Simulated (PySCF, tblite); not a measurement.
# C₆H₁₂FGeN: geometry, infrared bands and NMR shifts

Aim: predict the infrared bands and NMR shifts of C₆H₁₂FGeN (`CCC[C@@H](F)[CH2][GeH2][C]#N`).

Programs: tblite 0.8.0 and PySCF 2.14.0, with density-fitted response routines of our own. Each step states its level of theory. These are calculated values for one molecule in the gas phase, unless marked as measured. Atoms are numbered from 0 throughout.

**1. The starting structure**

21 atoms, charge 0, multiplicity 1; geometry from: force field or distance geometry start.

Bonds of the start (Å): C0–C1 1.51, C1–C2 1.55, C2–C3 1.53, C3–F4 1.40, C3–C5 1.53, C5–Ge6 1.96, Ge6–C7 1.89, C7–N8 1.15, C0–H9 1.12, C0–H10 1.11, C0–H11 1.12, C1–H12 1.10, C1–H13 1.12, C2–H14 1.11, C2–H15 1.12, C3–H16 1.10, C5–H17 1.12, C5–H18 1.10, Ge6–H19 1.55, Ge6–H20 1.56.

**2. Relaxing the molecule with GFN2-xTB**

Job settings and geometry (Å):

```
{"job": {"kind": "relax", "xc": "GFN2-xTB", "basis": "xTB"}, "charge": 0, "multiplicity": 1}
C     -3.380000     0.278200    -0.645600
C     -2.048500     0.724400    -0.082800
C     -0.980300    -0.387400    -0.224300
C      0.370500     0.066300     0.319500
F      0.257500     0.310900     1.693200
C      1.424100    -1.024500     0.095700
Ge     3.181400    -0.426900     0.717800
C      3.732300     1.097000    -0.260600
N      4.063100     2.019100    -0.866600
H     -4.134800     1.096200    -0.513500
H     -3.295200     0.052200    -1.729500
H     -3.762200    -0.624100    -0.110300
H     -1.713600     1.637400    -0.596600
H     -2.172000     0.966800     0.999900
H     -0.884700    -0.624000    -1.304700
H     -1.330600    -1.295600     0.322900
H      0.690800     0.994900    -0.183600
H      1.151200    -1.955300     0.646100
H      1.507500    -1.254500    -0.978800
H      4.215000    -1.568600     0.521500
H      3.099500    -0.065400     2.231700
```

Command:

```sh
OMP_NUM_THREADS=1 python probes_run.py task.json out
```

One launch serves the whole session: the jobs run in the order shown.

The log of the run:

```text
step      E/eV     max force
  0    -775.25163    1.500
  1    -775.34067    3.219
  2    -775.37002    2.234
  3    -775.43601    0.449
  4    -775.44273    0.261
  5    -775.44885    0.326
  6    -775.45352    0.214
  7    -775.45844    0.172
  8    -775.46197    0.179
  9    -775.46473    0.144
 10    -775.46641    0.098
 11    -775.46756    0.075
 12    -775.46846    0.080
 13    -775.46927    0.080
 14    -775.47004    0.056
 15    -775.47078    0.059
 16    -775.47150    0.065
 17    -775.47221    0.072
 18    -775.47289    0.062
 19    -775.47357    0.056
 20    -775.47437    0.067
 21    -775.47529    0.081
 22    -775.47621    0.074
 23    -775.47704    0.060
 24    -775.47784    0.076
 25    -775.47880    0.104
 26    -775.48000    0.099
 27    -775.48130    0.103
 28    -775.48252    0.072
 29    -775.48362    0.090
 30    -775.48463    0.104
 31    -775.48556    0.074
 32    -775.48648    0.067
 33    -775.48744    0.057
 34    -775.48844    0.081
 35    -775.48926    0.060
 36    -775.48979    0.043
 37    -775.49016    0.040
 38    -775.49052    0.055
 39    -775.49085    0.047
 40    -775.49109    0.035
 41    -775.49127    0.029
 42    -775.49146    0.044
 43    -775.49171    0.056
 44    -775.49196    0.041
 45    -775.49216    0.037
 46    -775.49235    0.042
 47    -775.49261    0.054
 48    -775.49301    0.067
 49    -775.49351    0.058
 50    -775.49400    0.062
 51    -775.49443    0.065
 52    -775.49494    0.065
 53    -775.49571    0.078
 54    -775.49678    0.083
 55    -775.49796    0.084
 56    -775.49907    0.072
 57    -775.50008    0.077
 58    -775.50095    0.070
 59    -775.50165    0.053
 60    -775.50222    0.047
 61    -775.50269    0.047
 62    -775.50304    0.054
 63    -775.50332    0.091
 64    -775.50363    0.064
 65    -775.50396    0.076
 66    -775.50417    0.040
 67    -775.50443    0.037
 68    -775.50470    0.042
 69    -775.50492    0.055
 70    -775.50527    0.063
 71    -775.50569    0.053
 72    -775.50609    0.039
 73    -775.50643    0.050
 74    -775.50677    0.048
 75    -775.50720    0.059
 76    -775.50773    0.056
 77    -775.50828    0.051
 78    -775.50884    0.056
 79    -775.50938    0.062
 80    -775.50982    0.051
 81    -775.51009    0.034
 82    -775.51027    0.037
 83    -775.51045    0.039
 84    -775.51068    0.041
 85    -775.51101    0.029
 86    -775.51115    0.029
 87    -775.51128    0.028
 88    -775.51143    0.038
 89    -775.51164    0.045
 90    -775.51183    0.033
 91    -775.51196    0.021
 92    -775.51207    0.024
 93    -775.51220    0.033
 94    -775.51236    0.040
 95    -775.51253    0.040
 96    -775.51265    0.030
 97    -775.51277    0.023
 98    -775.51292    0.037
 99    -775.51311    0.041
100    -775.51329    0.042
101    -775.51345    0.050
102    -775.51359    0.031
103    -775.51375    0.060
104    -775.51396    0.057
105    -775.51428    0.063
106    -775.51445    0.046
107    -775.51467    0.030
108    -775.51491    0.051
109    -775.51524    0.083
110    -775.51556    0.082
111    -775.51582    0.052
112    -775.51597    0.026
113    -775.51605    0.024
114    -775.51612    0.037
115    -775.51618    0.027
116    -775.51624    0.017
117    -775.51629    0.022
118    -775.51634    0.019
119    -775.51639    0.014
120    -775.51642    0.012
121    -775.51643    0.009
```

Hardware: 1 thread of Arm Neoverse V2, shared host.

Step by step: (not every step is listed)

```tsv
step	energy from step 0 (eV)	largest force (eV/Å)
0	0.0000	1.5001
1	-0.0890	3.2193
2	-0.1184	2.2335
3	-0.1844	0.4489
4	-0.1911	0.2611
5	-0.1972	0.3256
6	-0.2019	0.2138
7	-0.2068	0.1716
8	-0.2103	0.1795
18	-0.2213	0.0616
28	-0.2309	0.0723
38	-0.2389	0.0551
48	-0.2414	0.0673
58	-0.2493	0.0698
68	-0.2531	0.0425
78	-0.2572	0.0559
88	-0.2598	0.0384
98	-0.2613	0.0371
108	-0.2633	0.0514
116	-0.2646	0.0167
117	-0.2647	0.0217
118	-0.2647	0.0190
119	-0.2648	0.0141
120	-0.2648	0.0121
121	-0.2648	0.0092
```

Distances of close pairs at the start and the end, largest changes first:

```tsv
bond	before (Å)	after (Å)	change (Å)
Ge6–H20	1.559	1.494	-0.065
Ge6–H19	1.553	1.504	-0.048
C0–H9	1.121	1.087	-0.034
C0–H11	1.117	1.088	-0.029
C5–Ge6	1.958	1.983	+0.025
C1–H13	1.116	1.091	-0.025
C2–H15	1.117	1.093	-0.024
C5–H17	1.115	1.091	-0.024
```

The end geometry stands in the next job.

**3. Infrared spectrum with GFN2-xTB**

Job settings and geometry (Å):

```
{"job": {"kind": "ir", "xc": "GFN2-xTB", "basis": "xTB"}, "charge": 0, "multiplicity": 1}
C     -3.406001     0.304609    -0.416556
C     -1.964736     0.763065    -0.237461
C     -0.993439    -0.416492    -0.256953
C      0.445003     0.021569    -0.031901
F      0.563484     0.562690     1.253556
C      1.461995    -1.103200    -0.119453
Ge     3.082956    -0.527783     0.866803
C      3.546206     1.213773     0.220708
N      3.809105     2.246593    -0.197624
H     -4.080943     1.156088    -0.387572
H     -3.530686    -0.200659    -1.371993
H     -3.689811    -0.384954     0.375281
H     -1.702056     1.460700    -1.035973
H     -1.861633     1.290146     0.712723
H     -1.047066    -0.930712    -1.219010
H     -1.267434    -1.127695     0.525934
H      0.715965     0.843948    -0.705552
H      1.058736    -2.008787     0.336701
H      1.685152    -1.326823    -1.162038
H      4.268601    -1.400092     0.556790
H      2.897683    -0.419041     2.344945
```

The log of the run:

```text
mode    cm-1     km/mol
  1      36.9      2.24
  2      42.4      1.71
  3      70.8      1.49
  4      84.6      1.10
  5     109.8      1.79
  6     135.2      5.97
  7     196.7     10.88
  8     233.3      0.18
  9     263.9      6.54
 10     279.2      2.35
 11     326.0      3.31
 12     341.7      5.92
 13     441.6     45.31
 14     463.0      4.34
 15     477.9     20.03
 16     518.8      1.14
 17     609.1     25.73
 18     636.2     11.63
 19     679.1    219.35
 20     776.9      5.07
 21     786.6     53.53
 22     818.7    182.81
 23     854.9     45.72
 24     922.6     24.46
 25     945.2      7.01
 26    1025.3     18.43
 27    1050.7     27.64
 28    1092.1      9.68
 29    1107.8      3.37
 30    1137.1     19.48
 31    1163.7      6.71
 32    1192.3     10.28
 33    1232.7      1.62
 34    1268.6      2.68
 35    1281.4      0.47
 36    1300.3     10.52
 37    1324.7      7.05
 38    1368.7      4.92
 39    1417.1      1.28
 40    1446.0      1.29
 41    1469.6      0.81
 42    1493.5      0.36
 43    1503.2      3.67
 44    1504.8      1.89
 45    1975.3    282.80
 46    2062.1    345.49
 47    2338.9     35.50
 48    2912.1     26.03
 49    2966.0     24.64
 50    2969.7      1.18
 51    2980.4     29.51
 52    2983.8     48.29
 53    2989.2     25.14
 54    2996.4     31.47
 55    3032.0     56.00
 56    3036.8     44.71
 57    3045.8     33.07
```

The strongest bands and the atoms that carry them (share of the mass-weighted mode):

```tsv
cm⁻¹	km/mol	atoms
679	219.3	H19 58 %, C5 14 %, H20 11 %
787	53.5	C5 23 %, H18 18 %, H17 13 %, F4 13 %
819	182.8	H20 51 %, H19 47 %
855	45.7	F4 20 %, C3 14 %, C2 11 %
1975	282.8	H19 88 %, H20 11 %
2062	345.5	H20 88 %, H19 11 %
2984	48.3	H15 65 %, H14 10 %
3032	56.0	H10 73 %, H11 16 %
```

**4. NMR shieldings: PBE0/pcSseg-1**

The job, as its differences from that of step 3:

```diff
@@ -1,2 +1,2 @@
-{"job": {"kind": "ir", "xc": "GFN2-xTB", "basis": "xTB"}, "charge": 0, "multiplicity": 1}
+{"job": {"kind": "nmr", "xc": "PBE0", "basis": "pcSseg-1"}, "charge": 0, "multiplicity": 1}
 C     -3.406001     0.304609    -0.416556
```

Method: GIAO PBE0/pcSseg-1 NMR shielding, non-relativistic, gas phase.

The log of the run:

```text
coarse grid: 78584 points
cycle   1  E = -2466.3455232911  dE =  1.583e-01  |g| = 1.070e+00  |ddm| = 4.097e+00
cycle   2  E = -2466.1766513281  dE =  1.689e-01  |g| = 1.393e+00  |ddm| = 1.428e+00
cycle   3  E = -2466.4457900582  dE = -2.691e-01  |g| = 3.999e-01  |ddm| = 9.866e-01
cycle   4  E = -2466.4778858055  dE = -3.210e-02  |g| = 9.993e-02  |ddm| = 2.484e-01
cycle   5  E = -2466.4796039248  dE = -1.718e-03  |g| = 2.771e-02  |ddm| = 6.269e-02
cycle   6  E = -2466.4797171211  dE = -1.132e-04  |g| = 5.236e-03  |ddm| = 1.978e-02
cycle   7  E = -2466.4797214050  dE = -4.284e-06  |g| = 1.012e-03  |ddm| = 4.980e-03
final grid: 167352 points
cycle   8  E = -2466.4797782981  dE = -4.372e-08  |g| = 1.102e-03  |ddm| = 2.719e-03
cycle   9  E = -2466.4797780914  dE =  2.067e-07  |g| = 1.498e-03  |ddm| = 2.190e-03
cycle  10  E = -2466.4797785739  dE = -4.825e-07  |g| = 2.724e-04  |ddm| = 1.195e-03
cycle  11  E = -2466.4797785890  dE = -1.506e-08  |g| = 7.599e-05  |ddm| = 1.916e-04
cycle  12  E = -2466.4797785902  dE = -1.182e-09  |g| = 1.115e-05  |ddm| = 4.760e-05
cycle  13  E = -2466.4797785902  dE = -2.183e-11  |g| = 3.251e-06  |ddm| = 9.906e-06
converged SCF energy = -2466.4797785902

GIAO shielding tensors (ppm)
atom      isotropic    diamagn.    paramagn.     s11        s22        s33       span
  0 C      170.239     244.834     -74.596    159.480    163.439    187.797     28.317
  1 C      162.328     248.002     -85.675    148.300    166.558    172.125     23.825
  2 C      141.677     252.080    -110.403    120.984    134.223    169.824     48.840
  3 C       91.579     249.121    -157.542     56.339     81.168    137.230     80.891
  4 F      358.314     480.058    -121.745    326.037    368.781    380.123     54.086
  5 C      160.706     252.791     -92.086    135.811    159.712    186.593     50.782
  6 Ge    1539.731    2752.498   -1212.767   1476.622   1526.608   1615.963    139.341
  7 C       64.752     263.406    -198.655    -49.885    -46.992    291.132    341.017
  8 N      -96.197     338.036    -434.233   -301.378   -294.808    307.593    608.971
  9 H       30.318      26.786       3.533     25.503     27.475     37.977     12.474
 10 H       30.760      28.662       2.098     26.473     28.944     36.862     10.389
 11 H       30.769      28.814       1.955     26.346     29.194     36.767     10.421
 12 H       30.303      32.967      -2.664     24.979     30.490     35.440     10.460
 13 H       29.769      32.958      -3.189     24.008     31.399     33.900      9.893
 14 H       30.233      34.593      -4.360     25.330     31.551     33.817      8.486
 15 H       30.186      34.633      -4.447     25.970     31.828     32.761      6.792
 16 H       26.799      36.729      -9.929     23.904     27.661     28.833      4.928
 17 H       30.211      32.320      -2.109     25.270     30.102     35.262      9.992
 18 H       30.169      31.588      -1.419     24.912     29.063     36.533     11.621
 19 H       27.499      25.881       1.618     20.631     22.079     39.787     19.156
 20 H       27.281      27.716      -0.434     20.868     22.442     38.534     17.666
```

Wall time 53 s (1 thread of Arm Neoverse V2, shared host); peak memory 1 GiB.

Shifts follow as δ = σ(reference) − σ, with reference shieldings (ppm) from runs at the same level and on the same kind of geometry: ¹H TMS 31.72, ¹³C TMS 186.9, ¹⁹F CFCl3 170.9, ¹⁵N NH3 267.7, ⁷³Ge GeMe4 1331. The references are single molecules in the gas phase, so shifts against H2O, NH3, PH3, H3PO4 or CFCl3 are not on the usual liquid scales and can be off by tens of ppm. Atoms listed in one row are averaged.

```tsv
atoms	environment	σ (ppm)	δ (ppm)
C7	nitrile carbon	64.8	122.2
C3	sp3 CH bonded to F	91.6	95.3
C2	sp3 CH2	141.7	45.2
C5	sp3 CH2 bonded to Ge	160.7	26.2
C1	sp3 CH2	162.3	24.6
C0	methyl carbon	170.2	16.7
H16	hydrogen on an sp3 CH bonded to F	26.80	4.92
H20	hydrogen on a germanium bonded to 2 C	27.28	4.44
H19	hydrogen on a germanium bonded to 2 C	27.50	4.22
H13	hydrogen on an sp3 CH2	29.77	1.95
H18	hydrogen on an sp3 CH2 bonded to Ge	30.17	1.55
H15	hydrogen on an sp3 CH2	30.19	1.53
H17	hydrogen on an sp3 CH2 bonded to Ge	30.21	1.51
H14	hydrogen on an sp3 CH2	30.23	1.48
H12	hydrogen on an sp3 CH2	30.30	1.41
H9, H10, H11	hydrogen on a methyl carbon	30.62	1.10
F4	fluorine on an sp3 carbon	358.3	-187.4
Ge6	germanium bonded to 2 C, 2 H	1540	-209
N8	nitrile nitrogen	-96.2	363.9
```

The run also stored atomic charges by several schemes (e):

```tsv
atoms	Mulliken	IAO	Hirshfeld	ESP fit
C0	-0.25	-0.42	-0.12	-0.41
C1	-0.29	-0.25	-0.07	0.31
C2	-0.20	-0.26	-0.07	-0.27
C3	0.13	0.18	0.07	0.33
F4	-0.35	-0.34	-0.10	-0.29
C5	-0.47	-0.51	-0.15	-0.27
Ge6	0.54	0.66	0.38	0.36
C7	-0.19	-0.13	-0.04	0.16
N8	-0.24	-0.21	-0.21	-0.39
```

Mayer bond orders: C0–C1 1.07, C1–C2 1.03, C2–C3 1.02, C3–F4 0.82, C3–C5 1.00, C5–Ge6 0.94, Ge6–C7 0.76, C7–N8 2.96.

**5. Summary of results**

| quantity | value |
| --- | --- |
| strongest single infrared mode (GFN2-xTB) | 2062 cm⁻¹, 345 km/mol |
| zero-point energy (GFN2-xTB) | 102.5 kcal/mol |
| ¹³C shifts against TMS (PBE0/pcSseg-1) | 122.2, 95.3, 45.2, 26.2, 24.6, 16.7 ppm |
| ¹H shifts against TMS (PBE0/pcSseg-1, means over atoms taken as alike) | 4.92, 4.44, 4.22, 1.95, 1.55, 1.53, 1.51, 1.48, 1.41, 1.10 ppm |
| ¹⁹F shifts against CFCl3 (PBE0/pcSseg-1) | -187.4 ppm |
| ⁷³Ge shifts against GeMe4 (PBE0/pcSseg-1) | -209 ppm |
| ¹⁵N shifts against NH3 (PBE0/pcSseg-1) | 363.9 ppm |

In words: Relaxing lowered the energy by 0.265 eV in 121 steps; the close pair that moved most is Ge6–H20, from 1.559 to 1.494 Å. All 57 modes are real, so the xTB geometry is a minimum. The strongest single mode, at 2062 cm⁻¹, moves mainly H20. GFN2-xTB is a fitted tight-binding method: band positions and strengths are rough. Its intensities can rank the bands wrongly. The most deshielded carbon is C7 (nitrile carbon), at 122.2 ppm: C≡N carbons fall here, among the sp2 signals but without a proton. The most deshielded hydrogen is H16 (hydrogen on an sp3 CH bonded to F), at 4.92 ppm: its carbon carries F, hence the downfield position. At PBE0/pcSseg-1: The widest tensor belongs to N8: span 609 ppm, with a paramagnetic part of -434 ppm. Spin-orbit coupling is left out, which matters for shieldings and couplings at and beside the heavy atoms.
